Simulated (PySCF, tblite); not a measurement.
# C₄H₁₁AlCl₂Ge: geometry, infrared bands and NMR shifts

Wanted: the infrared bands and NMR shifts of C₄H₁₁AlCl₂Ge (`[CH3][GeH2][C](C)(C)[Al]([Cl])[Cl]`), by calculation.

Computed with tblite 0.8.0 and PySCF 2.14.0, with density-fitted response routines of our own, on a single molecule in the gas phase. Atoms are numbered from 0 throughout.

## Step 1: The starting structure

19 atoms, charge 0, multiplicity 1; geometry from: force field or distance geometry start.

Bonds of the start (Å): C0–Ge1 1.94, Ge1–C2 1.93, C2–C3 1.51, C2–C4 1.53, C2–Al5 1.99, Al5–Cl6 2.22, Al5–Cl7 2.22, C0–H8 1.11, C0–H9 1.10, C0–H10 1.11, Ge1–H11 1.54, Ge1–H12 1.56, C3–H13 1.13, C3–H14 1.13, C3–H15 1.12, C4–H16 1.11, C4–H17 1.11, C4–H18 1.11.

## Step 2: Geometry optimisation with GFN2-xTB

The job: settings as JSON, then the geometry in Å.

```
{"job": {"kind": "relax", "xc": "GFN2-xTB", "basis": "xTB"}, "charge": 0, "multiplicity": 1}
C      2.526400     0.750300     0.042600
Ge     1.122300    -0.204800    -0.892600
C     -0.554000    -0.235100     0.064100
C     -0.614400    -1.382400     1.037600
C     -1.672600    -0.432100    -0.959600
Al    -0.926800     1.519200     0.930500
Cl    -0.224500     3.331100    -0.142900
Cl    -2.753800     1.696500     2.171500
H      2.194500     1.200100     1.006400
H      2.853400     1.560400    -0.625500
H      3.320700     0.015500     0.275800
H      0.859400     0.329600    -2.315800
H      1.549900    -1.705000    -0.980000
H     -0.073400    -2.288800     0.644400
H     -0.108500    -1.101400     2.004500
H     -1.667200    -1.655700     1.313900
H     -1.443900    -1.268600    -1.644800
H     -2.609300    -0.635600    -0.408800
H     -1.788000     0.516000    -1.528800
```

Command:

```sh
$ OMP_NUM_THREADS=1 python probes_run.py task.json out
```

The driver reads the jobs from task.json and runs them one after another.

The log of the run:

```text
step      E/eV     max force
  0    -716.98280    2.478
  1    -717.28579    1.840
  2    -717.57939    1.034
  3    -717.63012    0.680
  4    -717.69172    0.603
  5    -717.70956    0.436
  6    -717.73989    0.528
  7    -717.75152    0.423
  8    -717.76299    0.262
  9    -717.76922    0.211
 10    -717.77654    0.274
 11    -717.78215    0.244
 12    -717.78738    0.178
 13    -717.79237    0.208
 14    -717.79780    0.231
 15    -717.80368    0.274
 16    -717.81049    0.229
 17    -717.81849    0.214
 18    -717.82706    0.238
 19    -717.83472    0.265
 20    -717.84181    0.208
 21    -717.84853    0.225
 22    -717.85446    0.196
 23    -717.86020    0.176
 24    -717.86500    0.129
 25    -717.86861    0.114
 26    -717.87161    0.127
 27    -717.87511    0.178
 28    -717.87925    0.176
 29    -717.88291    0.119
 30    -717.88561    0.098
 31    -717.88741    0.089
 32    -717.88875    0.088
 33    -717.89025    0.074
 34    -717.89152    0.088
 35    -717.89262    0.097
 36    -717.89365    0.080
 37    -717.89485    0.076
 38    -717.89559    0.073
 39    -717.89632    0.065
 40    -717.89690    0.059
 41    -717.89769    0.074
 42    -717.89876    0.097
 43    -717.89992    0.093
 44    -717.90081    0.061
 45    -717.90151    0.056
 46    -717.90228    0.067
 47    -717.90325    0.087
 48    -717.90429    0.081
 49    -717.90519    0.067
 50    -717.90594    0.062
 51    -717.90666    0.077
 52    -717.90734    0.065
 53    -717.90782    0.054
 54    -717.90813    0.051
 55    -717.90843    0.048
 56    -717.90883    0.064
 57    -717.90935    0.066
 58    -717.90991    0.071
 59    -717.91046    0.053
 60    -717.91107    0.063
 61    -717.91175    0.065
 62    -717.91240    0.057
 63    -717.91289    0.051
 64    -717.91330    0.060
 65    -717.91386    0.089
 66    -717.91473    0.109
 67    -717.91584    0.096
 68    -717.91662    0.048
 69    -717.91695    0.036
 70    -717.91713    0.032
 71    -717.91740    0.051
 72    -717.91780    0.064
 73    -717.91823    0.050
 74    -717.91851    0.033
 75    -717.91870    0.031
 76    -717.91890    0.036
 77    -717.91917    0.049
 78    -717.91944    0.043
 79    -717.91969    0.032
 80    -717.91993    0.044
 81    -717.92029    0.064
 82    -717.92083    0.073
 83    -717.92146    0.059
 84    -717.92190    0.048
 85    -717.92215    0.036
 86    -717.92236    0.041
 87    -717.92266    0.043
 88    -717.92312    0.063
 89    -717.92368    0.062
 90    -717.92418    0.048
 91    -717.92460    0.047
 92    -717.92490    0.037
 93    -717.92517    0.051
 94    -717.92548    0.050
 95    -717.92597    0.072
 96    -717.92663    0.073
 97    -717.92723    0.047
 98    -717.92753    0.041
 99    -717.92777    0.035
100    -717.92802    0.044
101    -717.92840    0.052
102    -717.92887    0.057
103    -717.92952    0.061
104    -717.93043    0.071
105    -717.93163    0.081
106    -717.93241    0.087
107    -717.93298    0.109
108    -717.93378    0.063
109    -717.93424    0.048
110    -717.93485    0.048
111    -717.93534    0.050
112    -717.93591    0.056
113    -717.93654    0.058
114    -717.93728    0.065
115    -717.93818    0.092
116    -717.93926    0.097
117    -717.94080    0.092
118    -717.94156    0.098
119    -717.94253    0.064
120    -717.94411    0.081
121    -717.94524    0.107
122    -717.94570    0.132
123    -717.94672    0.053
124    -717.94759    0.065
125    -717.94954    0.067
126    -717.95090    0.100
127    -717.95201    0.069
128    -717.95309    0.069
129    -717.95432    0.073
130    -717.95509    0.068
131    -717.95540    0.118
132    -717.95572    0.031
133    -717.95590    0.037
134    -717.95610    0.035
135    -717.95636    0.045
136    -717.95674    0.047
137    -717.95725    0.051
138    -717.95781    0.059
139    -717.95840    0.071
140    -717.95894    0.080
141    -717.95966    0.050
142    -717.96030    0.054
143    -717.96072    0.042
144    -717.96124    0.044
145    -717.96169    0.047
146    -717.96213    0.062
147    -717.96249    0.064
148    -717.96290    0.054
149    -717.96335    0.052
150    -717.96377    0.050
151    -717.96433    0.059
152    -717.96519    0.070
153    -717.96569    0.109
154    -717.96708    0.072
155    -717.96800    0.060
156    -717.96880    0.089
157    -717.96917    0.052
158    -717.96968    0.046
159    -717.97046    0.059
160    -717.97092    0.049
161    -717.97122    0.039
162    -717.97136    0.027
163    -717.97151    0.019
164    -717.97158    0.016
165    -717.97163    0.018
166    -717.97168    0.023
167    -717.97174    0.029
168    -717.97181    0.025
169    -717.97187    0.022
170    -717.97193    0.025
171    -717.97199    0.023
172    -717.97208    0.022
173    -717.97219    0.022
174    -717.97233    0.027
175    -717.97249    0.033
176    -717.97275    0.050
177    -717.97312    0.052
178    -717.97351    0.048
179    -717.97376    0.034
180    -717.97391    0.040
181    -717.97402    0.035
182    -717.97413    0.027
183    -717.97427    0.015
184    -717.97432    0.014
185    -717.97440    0.015
186    -717.97444    0.013
187    -717.97447    0.011
188    -717.97450    0.008
```

Step by step: (not every step is listed)

| step | energy from step 0 (eV) | largest force (eV/Å) |
| --- | --- | --- |
| 0 | 0.0000 | 2.4781 |
| 1 | -0.3030 | 1.8405 |
| 2 | -0.5966 | 1.0338 |
| 3 | -0.6473 | 0.6797 |
| 4 | -0.7089 | 0.6027 |
| 5 | -0.7268 | 0.4357 |
| 6 | -0.7571 | 0.5280 |
| 7 | -0.7687 | 0.4231 |
| 8 | -0.7802 | 0.2620 |
| 25 | -0.8858 | 0.1141 |
| 42 | -0.9160 | 0.0972 |
| 59 | -0.9277 | 0.0528 |
| 76 | -0.9361 | 0.0358 |
| 93 | -0.9424 | 0.0514 |
| 110 | -0.9520 | 0.0481 |
| 127 | -0.9692 | 0.0690 |
| 144 | -0.9784 | 0.0440 |
| 161 | -0.9884 | 0.0385 |
| 178 | -0.9907 | 0.0476 |
| 183 | -0.9915 | 0.0152 |
| 184 | -0.9915 | 0.0141 |
| 185 | -0.9916 | 0.0151 |
| 186 | -0.9916 | 0.0135 |
| 187 | -0.9917 | 0.0114 |
| 188 | -0.9917 | 0.0084 |

Close pairs (by a distance rule), those that changed most:

| bond | before (Å) | after (Å) | change (Å) |
| --- | --- | --- | --- |
| Al5–Cl6 | 2.220 | 2.031 | -0.189 |
| Al5–Cl7 | 2.216 | 2.032 | -0.184 |
| Ge1–C2 | 1.930 | 2.010 | +0.080 |
| Ge1–H12 | 1.562 | 1.519 | -0.043 |
| C3–H14 | 1.127 | 1.091 | -0.036 |
| C3–H13 | 1.126 | 1.093 | -0.033 |
| Ge1–H11 | 1.543 | 1.510 | -0.032 |
| C3–H15 | 1.122 | 1.091 | -0.032 |

The next job starts from the end point, and lists it.

## Step 3: Vibrational analysis with GFN2-xTB

The job: settings as JSON, then the geometry in Å.

```
{"job": {"kind": "ir", "xc": "GFN2-xTB", "basis": "xTB"}, "charge": 0, "multiplicity": 1}
C      2.400592     0.715911     0.321360
Ge     1.088197    -0.079543    -0.912602
C     -0.722252    -0.250463    -0.055494
C     -0.655992    -1.348335     1.009578
C     -1.746924    -0.605499    -1.139036
Al    -0.982241     1.575315     0.753382
Cl    -1.409833     3.139053    -0.469951
Cl    -0.596732     1.886074     2.724328
H      2.020815     1.667960     0.693685
H      3.353600     0.899034    -0.165590
H      2.577972     0.067637     1.174989
H      1.017776     0.755122    -2.169483
H      1.572741    -1.444556    -1.370486
H     -0.332099    -2.294777     0.568336
H      0.046995    -1.081174     1.799838
H     -1.631750    -1.506208     1.470531
H     -1.442165    -1.505884    -1.678051
H     -2.729338    -0.787366    -0.701956
H     -1.839163     0.206949    -1.860841
```

The log of the run:

```text
mode    cm-1     km/mol
  1       8.9      0.28
  2      34.9      0.51
  3      58.0      0.66
  4      85.0      0.93
  5     109.4      8.20
  6     117.8      0.54
  7     123.2      0.51
  8     181.6      3.51
  9     202.7      6.01
 10     219.5      3.45
 11     229.5      2.46
 12     252.2      2.32
 13     265.1      9.55
 14     277.9      0.81
 15     387.5     37.47
 16     429.6      6.59
 17     506.8      9.67
 18     564.3     31.63
 19     588.6     31.33
 20     618.9     99.97
 21     628.9    181.58
 22     659.5    107.22
 23     788.6    234.35
 24     814.1     69.34
 25     837.3    178.22
 26     913.6     20.96
 27     964.8      0.08
 28    1022.8      0.77
 29    1106.6      1.70
 30    1134.0      4.62
 31    1163.2      4.43
 32    1326.7      6.57
 33    1399.5      4.23
 34    1412.2      2.02
 35    1451.9      1.00
 36    1458.7      0.82
 37    1479.7      0.28
 38    1488.5      7.00
 39    1493.3      5.52
 40    1498.3      1.78
 41    1862.1    417.80
 42    1955.3    487.91
 43    2948.2     28.84
 44    2954.7     58.24
 45    2967.3     93.62
 46    2980.7     12.46
 47    2985.1     61.21
 48    2990.8     14.20
 49    2991.5     26.24
 50    3020.2     22.04
 51    3027.8     14.65
```

Which atoms move in the most intense modes:

| cm⁻¹ | km/mol | atoms |
| --- | --- | --- |
| 619 | 100.0 | Al5 58 %, Cl7 15 %, Cl6 12 % |
| 629 | 181.6 | H11 45 %, Al5 15 %, C2 11 % |
| 660 | 107.2 | H12 34 %, C2 23 %, Al5 13 % |
| 789 | 234.3 | H9 38 %, H8 16 %, C0 15 %, H12 10 % |
| 837 | 178.2 | H11 49 %, H12 44 % |
| 1862 | 417.8 | H12 82 %, H11 17 % |
| 1955 | 487.9 | H11 82 %, H12 17 % |
| 2967 | 93.6 | H8 93 % |

## Step 4: Nuclear shieldings: PBE0/pcSseg-1

The job, as its differences from that of step 3:

```diff
@@ -1,2 +1,2 @@
-{"job": {"kind": "ir", "xc": "GFN2-xTB", "basis": "xTB"}, "charge": 0, "multiplicity": 1}
+{"job": {"kind": "nmr", "xc": "PBE0", "basis": "pcSseg-1"}, "charge": 0, "multiplicity": 1}
 C      2.400592     0.715911     0.321360
```

With the program's defaults for keys left out, this is: GIAO PBE0/pcSseg-1 NMR shielding, non-relativistic, gas phase.

The log of the run:

```text
coarse grid: 74312 points
cycle   1  E = -3397.7506689023  dE = -1.280e-01  |g| = 9.832e-01  |ddm| = 3.990e+00
cycle   2  E = -3397.7067678447  dE =  4.390e-02  |g| = 1.046e+00  |ddm| = 1.347e+00
cycle   3  E = -3397.8612276642  dE = -1.545e-01  |g| = 1.116e-01  |ddm| = 8.342e-01
cycle   4  E = -3397.8633087094  dE = -2.081e-03  |g| = 5.973e-02  |ddm| = 1.643e-01
cycle   5  E = -3397.8641978701  dE = -8.892e-04  |g| = 8.809e-03  |ddm| = 6.761e-02
cycle   6  E = -3397.8642185438  dE = -2.067e-05  |g| = 2.072e-03  |ddm| = 1.273e-02
cycle   7  E = -3397.8642194307  dE = -8.869e-07  |g| = 4.939e-04  |ddm| = 2.446e-03
final grid: 152344 points
cycle   8  E = -3397.8642549093  dE = -8.598e-08  |g| = 5.277e-04  |ddm| = 2.675e-03
cycle   9  E = -3397.8642548720  dE =  3.730e-08  |g| = 6.472e-04  |ddm| = 1.235e-03
cycle  10  E = -3397.8642549809  dE = -1.088e-07  |g| = 4.826e-05  |ddm| = 6.859e-04
cycle  11  E = -3397.8642549814  dE = -5.857e-10  |g| = 1.339e-05  |ddm| = 6.266e-05
converged SCF energy = -3397.8642549814

GIAO shielding tensors (ppm)
atom      isotropic    diamagn.    paramagn.     s11        s22        s33       span
  0 C      192.161     252.787     -60.626    184.461    191.906    200.118     15.657
  1 Ge    1441.508    2758.863   -1317.355   1349.856   1383.054   1591.614    241.758
  2 C      157.990     250.615     -92.625    139.671    158.698    175.602     35.932
  3 C      161.543     247.319     -85.775    148.315    153.430    182.885     34.570
  4 C      161.942     245.422     -83.480    147.342    153.178    185.306     37.964
  5 Al     369.516     797.886    -428.370    340.832    346.754    420.962     80.130
  6 Cl     911.350    1149.825    -238.475    767.832    943.275   1022.943    255.111
  7 Cl     908.547    1149.930    -241.384    758.885    950.774   1015.980    257.095
  8 H       31.784      31.803      -0.019     25.695     31.404     38.252     12.557
  9 H       31.278      29.062       2.216     25.449     27.179     41.206     15.757
 10 H       31.135      31.472      -0.337     26.348     28.690     38.366     12.018
 11 H       27.671      31.850      -4.179     21.319     23.203     38.491     17.172
 12 H       27.946      31.268      -3.322     21.687     22.803     39.348     17.662
 13 H       30.455      31.297      -0.842     25.439     28.676     37.251     11.812
 14 H       29.794      32.088      -2.294     25.827     28.739     34.818      8.991
 15 H       30.214      30.788      -0.574     25.376     27.715     37.551     12.175
 16 H       30.426      30.436      -0.010     25.240     28.759     37.279     12.039
 17 H       30.324      29.872       0.452     25.407     27.568     37.998     12.591
 18 H       29.782      30.529      -0.747     25.001     28.788     35.558     10.556
```

Wall time 92 s (1 thread of Arm Neoverse N1, shared host); peak memory 1.1 GiB.

The references, computed at this level on geometries of the same kind, shield at (ppm): 1H TMS 31.72, 13C TMS 186.9, 73Ge GeMe4 1331, 27Al AlH4- 490.0, 35Cl HCl 950. Their shielding less the atom's gives the shift. The references are single molecules in the gas phase. Shifts against hydride references such as AlH4− lie on their own scale. Atoms listed in one row are averaged.

| atoms | environment | σ (ppm) | δ (ppm) |
| --- | --- | --- | --- |
| C2 | fully substituted sp3 carbon bonded to Al and Ge | 158.0 | 28.9 |
| C3, C4 | methyl carbon | 161.7 | 25.2 |
| C0 | methyl carbon bonded to Ge | 192.2 | -5.2 |
| H11, H12 | hydrogen on a germanium bonded to 2 C | 27.81 | 3.91 |
| H13, H14, H15, H16, H17, H18 | hydrogen on a methyl carbon | 30.17 | 1.55 |
| H8, H9, H10 | hydrogen on a methyl carbon bonded to Ge | 31.40 | 0.32 |
| Ge1 | germanium bonded to 2 C, 2 H | 1442 | -111 |
| Al5 | aluminium bonded to C, 2 Cl | 369.5 | 120.5 |
| Cl6, Cl7 | chlorine bonded to Al | 910 | 40 |

The run also stored atomic charges by several schemes (e):

| atoms | Mulliken | IAO | Hirshfeld | ESP fit |
| --- | --- | --- | --- | --- |
| C0 | -0.55 | -0.67 | -0.20 | -0.61 |
| Ge1 | 0.34 | 0.60 | 0.32 | 0.43 |
| C2 | -0.97 | -0.48 | -0.17 | 0.19 |
| C3, C4 | -0.15 | -0.40 | -0.13 | -0.38 |
| Al5 | 0.99 | 0.91 | 0.47 | 0.61 |
| Cl6, Cl7 | -0.33 | -0.33 | -0.18 | -0.28 |

Mayer bond orders: C0–Ge1 1.00, Ge1–C2 0.87, C2–C3 0.99, C2–C4 1.00, C2–Al5 0.81, Al5–Cl6 1.04, Al5–Cl7 1.03.

## Step 5: Summary of results

| quantity | value |
| --- | --- |
| strongest single infrared mode (GFN2-xTB) | 1955 cm⁻¹, 488 km/mol |
| zero-point energy (GFN2-xTB) | 84.3 kcal/mol |
| 13C shifts against TMS (PBE0/pcSseg-1, means over atoms taken as alike) | 28.9, 25.2, -5.2 ppm |
| 1H shifts against TMS (PBE0/pcSseg-1, means over atoms taken as alike) | 3.91, 1.55, 0.32 ppm |
| 73Ge shifts against GeMe4 (PBE0/pcSseg-1) | -111 ppm |
| 27Al shifts against AlH4- (PBE0/pcSseg-1) | 120.5 ppm |
| 35Cl shifts against HCl (PBE0/pcSseg-1, means over atoms taken as alike) | 40 ppm |

What this shows: Relaxing lowered the energy by 0.992 eV in 188 steps; the close pair that moved most is Al5–Cl6, from 2.220 to 2.031 Å. All 51 modes are real, so the xTB geometry is a minimum. The strongest single mode, at 1955 cm⁻¹, moves mainly H11. Unscaled tight-binding wavenumbers are off by several per cent, some by more. Its intensities can rank the bands wrongly. At PBE0/pcSseg-1: Shielding is most anisotropic at Cl6, Cl7 (span 256 ppm, paramagnetic term -240 ppm). Spin-orbit coupling is left out, which matters for shieldings and couplings at and beside the heavy atoms.
